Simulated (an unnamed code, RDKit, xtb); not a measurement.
**C4H8OS2: ranking a sample of isomers**

Which of a sample of isomers of C4H8OS2 is the most stable in the gas at 298.15 K, and what are its properties? The sample is small against all isomers, and the most stable one of this formula need not be in it.

The funnel: GFN2-xTB relaxations, single points with a density functional, relaxations at PBE0-D3(BJ)/def2-SVP, harmonic vibrations (at GFN2-xTB), and a last energy at a higher level. All values are calculated.

## (1) Candidates

Isomers were taken from a list of plausible structures; this is a sample, not all of them. That gives 14 candidates.

```
label                      SMILES     spin
 c050          S[C@@H]1COC[C@H]1S  singlet
 c068              CSS[C@H](C)C=O  singlet
 c131         S[C@@H]1COC[C@@H]1S  singlet
 c318                  COCC(=S)CS  singlet
 c425          CS[C@@H]1CC[S@]1=O  singlet
 c514  C[C@@H]1S[C@@H]1[S@@](C)=O  singlet
 c521                  C=C(OC)SSC  singlet
 c569          CS[C@@H]1OC[C@H]1S  singlet
 c781   C[S@@](=O)[C@H]1C[C@@H]1S  singlet
 c807            CS/C=C/[S@](C)=O  singlet
 c829                  CC(=S)OCCS  singlet
 c897                   C1COCSSC1  singlet
 c943                    CCSSCC=O  singlet
 c948                    C=CSSCOC  singlet
```

Candidates are built by distance geometry, with a force field where one applies, in up to four conformers (letters a to d).

## (2) Search with GFN2-xTB

All 46 starts are relaxed the same way. One of them, c050b (taken from a list of plausible isomers, embedded by distance geometry and MMFF94), in full:

Input file start.xyz:

```xyz
15
c050b
C     -0.597315    -0.200513     0.806310
C     -0.246040     0.226420    -0.630055
C      0.711656    -1.879329    -0.237387
C      0.455296    -1.245387     1.120619
O      0.458709    -0.880499    -1.287677
S     -2.287179    -0.934607     0.942094
S      2.056246    -0.422009     1.710287
H     -2.966507     0.161217     0.601099
H     -0.610148     0.670082     1.467803
H     -1.132793     0.435739    -1.225040
H      0.381028     1.086309    -0.650939
H     -0.028859    -2.671796    -0.414447
H      1.700158    -2.318472    -0.413842
H      0.207404    -1.936254     1.865084
H      2.400349     0.142272     0.516540
```

Launch:

```sh
xtb start.xyz --gfn 2 --opt
```

What it wrote (excerpt; [...] marks lines left out):

```text
* xtb version 6.7.1
[...]
          :  # basis functions                  48          :
[...]
          :  # electrons                        42          :
[...]
          :  Hamiltonian                  GFN2-xTB          :
[...]
          :  net charge                          0          :
          :  unpaired electrons                  0          :
[...]
   *** convergence criteria satisfied after 11 iterations ***
[...]
   *** GEOMETRY OPTIMIZATION CONVERGED AFTER 19 ITERATIONS ***
[...]
   *** convergence criteria satisfied after 3 iterations ***
[...]
         ::                     SUMMARY                     ::
         :::::::::::::::::::::::::::::::::::::::::::::::::::::
         :: total energy             -23.195027921972 Eh    ::
         :: gradient norm              0.000868386573 Eh/a0 ::
         :: HOMO-LUMO gap              4.174999927085 eV    ::
         ::.................................................::
         :: SCC energy               -23.379471589752 Eh    ::
         :: -> isotropic ES            0.025168784009 Eh    ::
         :: -> anisotropic ES          0.001341049241 Eh    ::
         :: -> anisotropic XC          0.008218654331 Eh    ::
         :: -> dispersion             -0.012684173477 Eh    ::
         :: repulsion energy           0.184443667780 Eh    ::
         :: add. restraining           0.000000000000 Eh    ::
         :: total charge              -0.000000000000 e     ::
         :::::::::::::::::::::::::::::::::::::::::::::::::::::
[...]
        21        2.0000           -0.3834273             -10.4336 (HOMO)
        22                         -0.2299989              -6.2586 (LUMO)
[...]
     #   Z          covCN         q      C6AA      α(0)
     1   6 C        3.892     0.025    20.101     6.374
     2   6 C        3.792     0.077    19.311     6.258
     3   6 C        3.812     0.082    19.217     6.240
     4   6 C        3.895     0.034    19.950     6.349
     5   8 O        1.704    -0.309    19.152     5.909
     6  16 S        1.947    -0.280   153.139    20.828
     7  16 S        1.954    -0.273   152.844    20.808
     8   1 H        0.923     0.167     1.285     1.772
     9   1 H        0.925     0.054     2.265     2.354
    10   1 H        0.923     0.042     2.420     2.433
    11   1 H        0.924     0.050     2.316     2.380
    12   1 H        0.923     0.037     2.495     2.470
    13   1 H        0.925     0.062     2.174     2.306
    14   1 H        0.925     0.058     2.223     2.331
[...]
     #   Z sym  total        # sym  WBO       # sym  WBO       # sym  WBO
 ---------------------------------------------------------------------------
     1   6 C    3.976 --     4 C    0.995     2 C    0.982     6 S    0.977
                             9 H    0.971
     2   6 C    3.955 --     5 O    0.987     1 C    0.982    11 H    0.972
                            10 H    0.967
     3   6 C    3.955 --     4 C    0.990     5 O    0.988    13 H    0.970
                            12 H    0.962
     4   6 C    3.980 --     1 C    0.995     3 C    0.990     7 S    0.981
                            14 H    0.965
     5   8 O    2.083 --     3 C    0.988     2 C    0.987
     6  16 S    2.012 --     1 C    0.977     8 H    0.961
     7  16 S    2.022 --     4 C    0.981    15 H    0.957
     8   1 H    0.972 --     6 S    0.961
     9   1 H    0.997 --     1 C    0.971
[...]
molecular dipole:
                 x           y           z       tot (Debye)
 q only:       -0.238       0.390      -0.365
   full:       -0.348       0.505      -0.599       2.179
molecular quadrupole (traceless):
[...]
          | TOTAL ENERGY              -23.195027921972 Eh   |
          | GRADIENT NORM               0.000868386573 Eh/α |
          | HOMO-LUMO GAP               4.174999927085 eV   |
           -------------------------------------------------
[...]
```

Hardware: 4 threads of Intel Xeon Platinum 8175M at 2.50GHz (Skylake/Cascade Lake), shared host.

## (3) What the search left

46 of the 46 relaxations converged; 1 ended on a minimum already found. 45 distinct structures remain, the lowest 22 here:

```
label  start         SMILES after     spin  energy (kcal/mol)
c897b  drawn            C1COCSSC1  singlet                0.0
c897a  drawn            C1COCSSC1  singlet                0.1
c050b  drawn   S[C@@H]1COC[C@H]1S  singlet               12.8
c050a  drawn   S[C@@H]1COC[C@H]1S  singlet               12.8
c131a  drawn  S[C@@H]1COC[C@@H]1S  singlet               13.8
c050c  drawn   S[C@@H]1COC[C@H]1S  singlet               15.0
c131b  drawn  S[C@@H]1COC[C@@H]1S  singlet               15.3
c943b  drawn             CCSSCC=O  singlet               15.8
c829b  drawn           CC(=S)OCCS  singlet               16.6
c943a  drawn             CCSSCC=O  singlet               16.9
c068a  drawn       CSS[C@H](C)C=O  singlet               17.1
c943d  drawn             CCSSCC=O  singlet               17.2
c068d  drawn       CSS[C@H](C)C=O  singlet               17.4
c131c  drawn  S[C@@H]1COC[C@@H]1S  singlet               17.5
c068b  drawn       CSS[C@H](C)C=O  singlet               17.6
c068c  drawn       CSS[C@H](C)C=O  singlet               17.9
c943c  drawn             CCSSCC=O  singlet               18.7
c829a  drawn           CC(=S)OCCS  singlet               21.6
c521a  drawn           C=C(OC)SSC  singlet               21.9
c521b  drawn           C=C(OC)SSC  singlet               22.8
c521c  drawn           C=C(OC)SSC  singlet               23.4
c829d  drawn           CC(=S)OCCS  singlet               23.6
```

## (4) Second filter: single points

A choice of the minima (the low ones first, few conformers of a pattern, up to a cap) and the lowest that fell apart get a single point at r2SCAN-D4/def2-SVP on the tight-binding geometry, and one at HF/STO-3G for comparison. The lowest singlets are also tried as triplets at the same geometry (label ending in t). Within 30 kcal/mol but not screened, among others: c050c, c943d, c131c, c068b, c068c, c943c, c521c, c829d, c829c. The first, c897b:

Input file input.yaml:

```yaml
crystal:
  periodic: [false, false, false]
  atoms:
    - symbol: C
      position_ang: [0.590368, -0.925302, 0.902657]
    - symbol: C
      position_ang: [1.078996, 0.227967, 0.006957]
    - symbol: C
      position_ang: [-0.135119, 0.007416, -2.017142]
    - symbol: C
      position_ang: [1.110751, -2.298622, 0.505682]
    - symbol: O
      position_ang: [0.068403, 0.718268, -0.857487]
    - symbol: S
      position_ang: [-0.810737, -1.703345, -1.757915]
    - symbol: S
      position_ang: [0.898661, -2.676617, -1.284500]
    - symbol: H
      position_ang: [-0.501891, -0.923597, 0.879130]
    - symbol: H
      position_ang: [0.895955, -0.742955, 1.934766]
    - symbol: H
      position_ang: [1.958977, -0.079882, -0.574382]
    - symbol: H
      position_ang: [1.348252, 1.089863, 0.620876]
    - symbol: H
      position_ang: [-0.893482, 0.535385, -2.593531]
    - symbol: H
      position_ang: [0.783967, -0.123535, -2.602141]
    - symbol: H
      position_ang: [0.605390, -3.077768, 1.075055]
    - symbol: H
      position_ang: [2.186170, -2.377223, 0.661761]
basis:
  gaussian:
    orbitals: def2-SVP
total_charge: 0
hamiltonian:
  xc: {name: r2SCAN}
  dispersion: d4
scf:
  lower_state_search: off
```

Launch:

```sh
dft run input.yaml --threads 4 --pin off --max-ram 7830MiB --events-out events.jsonl --progress --plain --runs-dir runs
```

What it wrote (excerpt; [...] marks lines left out):

```text
Warning: RAYON_NUM_THREADS=4 ignored (pool sized by the plan → 4); use --threads N
Functional definition: r2SCAN
  name "r2SCAN"
[...]
1649 factors; their error is unknown
[...]
mean field -27979.46963541 eV, -1028.2265439357 hartree, gradient 7.7e-6 eV, S^2 0.000000; 0 other end points of the search recorded, 0 dependent functions left out
reference -27979.46964553 eV, -1028.2265443076 hartree; 36, 36 occupied and 110, 110 virtual orbitals, 1649 factors
Total energy: -27979.58853576 eV, -1028.2309134430 hartree
Checks for a lower state left out: stability, starts, cluster_reference, orbital_swaps, neighbouring_geometries, increment
```

Wall time 1.9 s (4 threads of Intel Xeon Platinum 8175M at 2.50GHz (Skylake/Cascade Lake), shared host); peak memory 0.22 GiB.

Relative energies in kcal/mol, each column from its lowest structure that stays in one piece:

| label | SMILES | spin | GFN2-xTB | HF/STO-3G | r2SCAN-D4/def2-SVP |
| --- | --- | --- | --- | --- | --- |
| c829b | CC(=S)OCCS | singlet | 16.6 | 33.8 | 0.0 |
| c897a | C1COCSSC1 | singlet | 0.1 | 0.0 | 1.6 |
| c068d | CSS[C@H](C)C=O | singlet | 17.4 | 27.4 | 2.0 |
| c897b | C1COCSSC1 | singlet | 0.0 | 0.5 | 2.4 |
| c943b | CCSSCC=O | singlet | 15.8 | 27.4 | 2.7 |
| c943a | CCSSCC=O | singlet | 16.9 | 26.2 | 3.2 |
| c068a | CSS[C@H](C)C=O | singlet | 17.1 | 26.5 | 4.8 |
| c131a | S[C@@H]1COC[C@@H]1S | singlet | 13.8 | 9.7 | 6.9 |
| c829a | CC(=S)OCCS | singlet | 21.6 | 39.4 | 7.5 |
| c050a | S[C@@H]1COC[C@H]1S | singlet | 12.8 | 10.2 | 8.4 |
| c050b | S[C@@H]1COC[C@H]1S | singlet | 12.8 | 9.4 | 8.7 |
| c131b | S[C@@H]1COC[C@@H]1S | singlet | 15.3 | 10.1 | 10.9 |
| c521a | C=C(OC)SSC | singlet | 21.9 | 36.0 | 19.7 |
| c521b | C=C(OC)SSC | singlet | 22.8 | 36.9 | 21.3 |
| c948b | C=CSSCOC | singlet | 28.5 | 43.6 | 26.1 |
| c948d | C=CSSCOC | singlet | 28.8 | 44.0 | 26.5 |
| c829bt | CC(=S)OCCS | triplet | – | – | 71.3 |
| c068dt | CSS[C@H](C)C=O | triplet | – | – | 80.6 |
| c897at | C1COCSSC1 | triplet | – | – | 99.1 |

Measured from c829b, GFN2-xTB misplaces c897b by 19 kcal/mol against r2SCAN-D4/def2-SVP, so minima dropped on its energies alone could hide the lowest isomer.

## (5) Third filter: density-functional geometries

6 candidates are relaxed at PBE0-D3(BJ)/def2-SVP (chosen among the lowest in one piece, one conformer a pattern). The first, c829b:

Input file input.yaml:

```yaml
crystal:
  periodic: [false, false, false]
  atoms:
    - {symbol: C, position_ang: [-0.664440, -1.076216, 3.141084]}
    - {symbol: C, position_ang: [-1.127866, -0.454894, 1.865075]}
    - {symbol: C, position_ang: [-0.444399, 0.557150, -0.151750]}
    - {symbol: C, position_ang: [0.850265, 0.945747, -0.837483]}
    - {symbol: O, position_ang: [-0.127933, -0.041364, 1.097717]}
    - {symbol: S, position_ang: [-2.698251, -0.320134, 1.455095]}
    - {symbol: S, position_ang: [1.709232, 2.292015, 0.048987]}
    - {symbol: H, position_ang: [-0.371305, -2.109511, 2.952335]}
    - {symbol: H, position_ang: [-1.469403, -1.072139, 3.869521]}
    - {symbol: H, position_ang: [0.202152, -0.545109, 3.529314]}
    - {symbol: H, position_ang: [-1.080948, 1.433931, 0.018109]}
    - {symbol: H, position_ang: [-1.006123, -0.160263, -0.764310]}
    - {symbol: H, position_ang: [0.644631, 1.332415, -1.833294]}
    - {symbol: H, position_ang: [1.524280, 0.092527, -0.904211]}
    - {symbol: H, position_ang: [1.811696, 1.636280, 1.201798]}
basis:
  gaussian:
    orbitals: def2-SVP
hamiltonian:
  xc: pbe0
  dispersion: d3bj
scf:
  lower_state_search: off
relax:
  f_tol: 0.006
```

Launch:

```sh
dft run input.yaml --threads 4 --pin off --max-ram 7830MiB --events-out events.jsonl --progress --plain --runs-dir runs
```

What it wrote (excerpt; [...] marks lines left out):

```text
Warning: RAYON_NUM_THREADS=4 ignored (pool sized by the plan → 4); use --threads N
[...]
Functional definition: PBE0
  name "PBE0"
[...]
1596 factors; integrals over basis functions are off by at most 2.7e-4 eV
[...]
mean field -27969.81781388 eV, -1027.8718460365 hartree, gradient 7.2e-6 eV, S^2 0.000000; 0 other end points of the search recorded, 0 dependent functions left out
[...]
reference -27969.81784295 eV, -1027.8718471050 hartree; 36, 36 occupied and 110, 110 virtual orbitals, 1596 factors
relax step   1: F+E_penalty+E_count = -27970.16408294 eV  Δ(F+E_penalty+E_count) = +0.000e0 eV  max|allowed force component| = 1.032e0 eV/Å  Δτ_max = 0.0000 Å  (15 SCF iters, accepted)
[...]
relax step   5: F+E_penalty+E_count = -27970.21459572 eV  Δ(F+E_penalty+E_count) = -8.688e-4 eV  max|allowed force component| = 1.612e-1 eV/Å  Δτ_max = 0.0971 Å  (21 SCF iters, accepted)
[...]
Atom 6 at     1.803739     2.164368     0.109820 Å, force    -0.000246    -0.000371    -0.000172 eV/Å
Atom 7 at     0.050610    -1.843247     2.893182 Å, force     0.000189     0.000006    -0.000024 eV/Å
Atom 8 at    -1.462573    -1.396336     3.759494 Å, force    -0.000277     0.000176    -0.000055 eV/Å
Atom 9 at    -0.076304    -0.257511     3.673839 Å, force     0.000187     0.000400     0.000130 eV/Å
Atom 10 at    -1.102982     1.456276     0.001141 Å, force     0.000036     0.000088    -0.000022 eV/Å
Atom 11 at    -1.050016    -0.135378    -0.790928 Å, force    -0.000156     0.000115     0.000092 eV/Å
Atom 12 at     0.646742     1.380950    -1.795005 Å, force    -0.000044     0.000022     0.000080 eV/Å
Atom 13 at     1.450559     0.025379    -0.981993 Å, force    -0.000070    -0.000126    -0.000012 eV/Å
Atom 14 at     1.912495     1.428851     1.236336 Å, force    -0.000067     0.000092    -0.000194 eV/Å
Dipole moment:     0.320175    -0.241932    -0.031355 e Å
Checks for a lower state left out: stability, starts, cluster_reference, orbital_swaps, neighbouring_geometries, increment
```

Wall time 46 s (4 threads of Intel Xeon Platinum 8175M at 2.50GHz (Skylake/Cascade Lake), shared host); peak memory 0.4 GiB.

Energy change by step (eV): 0.0000, -0.0429, -0.0481, -0.0496, -0.0505, -0.0527, -0.0529, -0.0550, -0.0553, -0.0554, -0.0548, -0.0557, -0.0558, -0.0558, -0.0558, -0.0558.

After the run. Bond lengths: C1–C2 1.495 Å, C3–C4 1.508 Å, C2–O5 1.328 Å, C3–O5 1.421 Å, C2–S6 1.635 Å, C4–S7 1.817 Å, C1–H8 1.101 Å, C1–H9 1.094 Å, C1–H10 1.102 Å, C3–H11 1.102 Å, C3–H12 1.103 Å, C4–H13 1.100 Å, C4–H14 1.101 Å, S7–H15 1.350 Å. Some angles: C1–C2–O5 110.2°, C1–C2–S6 125.1°, O5–C2–S6 124.7°, C3–C4–S7 114.0°, C4–C3–O5 107.7°, C2–O5–C3 119.7°, C2–C1–H8 109.7°, C2–C1–H9 110.7°, C2–C1–H10 109.4°, C3–C4–H13 108.9°.

## (6) The relaxed candidates

```csv
label,spin,r2SCAN-D4/def2-SVP (kcal/mol),"PBE0-D3(BJ)/def2-SVP, relaxed (kcal/mol)",time
c897a,singlet,1.6,0.0,30 s
c829b,singlet,0.0,1.6,46 s
c068d,singlet,2.0,2.2,44 s
c943b,singlet,2.7,2.6,47 s
c131a,singlet,6.9,3.9,42 s
c050a,singlet,8.4,5.4,21 s
```

c897a: Bond lengths: C1–C2 1.523 Å, C1–C4 1.520 Å, C2–O5 1.412 Å, C3–O5 1.374 Å, C3–S6 1.848 Å, C4–S7 1.825 Å, S6–S7 2.056 Å, C1–H8 1.105 Å, C1–H9 1.102 Å, C2–H10 1.102 Å, C2–H11 1.105 Å, C3–H12 1.099 Å, C3–H13 1.110 Å, C4–H14 1.103 Å, C4–H15 1.101 Å. Some angles: C1–C2–O5 110.8°, C2–C1–C4 116.3°, C1–C4–S7 115.7°, C2–O5–C3 118.2°, O5–C3–S6 114.7°, C3–S6–S7 100.9°, C4–S7–S6 100.0°, C1–C2–H10 109.0°, C1–C2–H11 111.1°, O5–C2–H10 107.1°.

c829b: Bond lengths: C1–C2 1.495 Å, C3–C4 1.508 Å, C2–O5 1.328 Å, C3–O5 1.421 Å, C2–S6 1.635 Å, C4–S7 1.817 Å, C1–H8 1.101 Å, C1–H9 1.094 Å, C1–H10 1.102 Å, C3–H11 1.102 Å, C3–H12 1.103 Å, C4–H13 1.100 Å, C4–H14 1.101 Å, S7–H15 1.350 Å. Some angles: C1–C2–O5 110.2°, C1–C2–S6 125.1°, O5–C2–S6 124.7°, C3–C4–S7 114.0°, C4–C3–O5 107.7°, C2–O5–C3 119.7°, C2–C1–H8 109.7°, C2–C1–H9 110.7°, C2–C1–H10 109.4°, C3–C4–H13 108.9°.

c068d: Bond lengths: C2–C3 1.514 Å, C2–C4 1.512 Å, C4–O5 1.201 Å, C1–S6 1.812 Å, C2–S7 1.847 Å, S6–S7 2.057 Å, C1–H8 1.101 Å, C1–H9 1.098 Å, C1–H10 1.099 Å, C2–H11 1.103 Å, C3–H12 1.099 Å, C3–H13 1.100 Å, C3–H14 1.100 Å, C4–H15 1.119 Å. Some angles: C3–C2–C4 113.0°, C3–C2–S7 109.3°, C4–C2–S7 107.1°, C2–C4–O5 123.9°, C1–S6–S7 102.1°, C2–S7–S6 102.9°, C2–C3–H12 111.2°, C2–C3–H13 109.6°, C2–C3–H14 110.9°, C3–C2–H11 111.7°.

c943b: Bond lengths: C1–C2 1.512 Å, C3–C4 1.502 Å, C4–O5 1.201 Å, C2–S6 1.826 Å, C3–S7 1.829 Å, S6–S7 2.057 Å, C1–H8 1.101 Å, C1–H9 1.100 Å, C1–H10 1.101 Å, C2–H11 1.103 Å, C2–H12 1.100 Å, C3–H13 1.103 Å, C3–H14 1.099 Å, C4–H15 1.121 Å. Some angles: C1–C2–S6 114.4°, C3–C4–O5 124.3°, C4–C3–S7 109.4°, C2–S6–S7 104.1°, C3–S7–S6 102.8°, C1–C2–H11 111.6°, C1–C2–H12 112.5°, S6–C2–H11 102.0°, S6–C2–H12 108.8°, C2–C1–H8 110.6°.

## (7) Harmonic analysis of the finalists

The lowest few in one piece go on as finalists (c050a drops out). In this search the thermal terms come from GFN2-xTB at its own nearest minimum. The first, c897a:

Input file start.xyz:

```xyz
15
c897a
C      0.036113     0.018039     1.513246
C      0.972976     0.246511     0.334438
C      1.346119    -1.567475    -1.177803
C     -1.236094    -0.760723     1.220047
O      1.661022    -0.941344     0.004052
S     -0.452924    -1.920198    -1.408063
S     -0.999122    -2.424375     0.508363
H     -0.253684     1.003291     1.920109
H      0.614398    -0.493267     2.299686
H      1.733137     0.992071     0.619500
H      0.424820     0.644046    -0.538307
H      1.909141    -2.510960    -1.196683
H      1.600445    -0.973306    -2.079798
H     -1.796496    -0.941110     2.152620
H     -1.902387    -0.209549     0.538158
```

Launch:

```sh
xtb start.xyz --gfn 2 --ohess tight
```

What it wrote (excerpt; [...] marks lines left out):

```text
* xtb version 6.7.1
[...]
          :  # basis functions                  48          :
[...]
          :  # electrons                        42          :
[...]
          :  Hamiltonian                  GFN2-xTB          :
[...]
          :  net charge                          0          :
          :  unpaired electrons                  0          :
[...]
   *** convergence criteria satisfied after 11 iterations ***
[...]
   *** GEOMETRY OPTIMIZATION CONVERGED AFTER 10 ITERATIONS ***
[...]
   *** convergence criteria satisfied after 3 iterations ***
[...]
         ::                     SUMMARY                     ::
         :::::::::::::::::::::::::::::::::::::::::::::::::::::
         :: total energy             -23.215247453262 Eh    ::
         :: gradient norm              0.000205667358 Eh/a0 ::
         :: HOMO-LUMO gap              3.540276201074 eV    ::
         ::.................................................::
         :: SCC energy               -23.409616023000 Eh    ::
         :: -> isotropic ES            0.019580422639 Eh    ::
         :: -> anisotropic ES          0.001240752007 Eh    ::
         :: -> anisotropic XC          0.010367822457 Eh    ::
         :: -> dispersion             -0.013143269210 Eh    ::
         :: repulsion energy           0.194368569738 Eh    ::
         :: add. restraining           0.000000000000 Eh    ::
         :: total charge               0.000000000000 e     ::
         :::::::::::::::::::::::::::::::::::::::::::::::::::::
[...]
        21        2.0000           -0.3754440             -10.2164 (HOMO)
        22                         -0.2453413              -6.6761 (LUMO)
[...]
molecular dipole:
                 x           y           z       tot (Debye)
 q only:        0.069       0.867       0.288
   full:        0.269       1.194       0.268       3.185
molecular quadrupole (traceless):
[...]
          | TOTAL ENERGY              -23.215247453263 Eh   |
          | TOTAL ENTHALPY            -23.089931513288 Eh   |
          | TOTAL FREE ENERGY         -23.130447960486 Eh   |
          | GRADIENT NORM               0.000205675017 Eh/α |
[...]
```

## (8) Zero-point energy and free-energy terms

As xtb prints them, at 298.15 K, with its own treatment of low modes:

| label | SMILES | spin | lowest mode (cm⁻¹) | zero-point (kcal/mol) | G − E (kcal/mol) |
| --- | --- | --- | --- | --- | --- |
| c897a | C1COCSSC1 | singlet | 118 | 73.4 | 53.2 |
| c829b | CC(=S)OCCS | singlet | 24 | 69.8 | 47.5 |
| c068d | CSS[C@H](C)C=O | singlet | 33 | 70.2 | 47.5 |
| c943b | CCSSCC=O | singlet | 40 | 70.7 | 48.3 |
| c131a | S[C@@H]1COC[C@@H]1S | singlet | 80 | 69.7 | 49.0 |

(Part 1 of 2 ends here.)
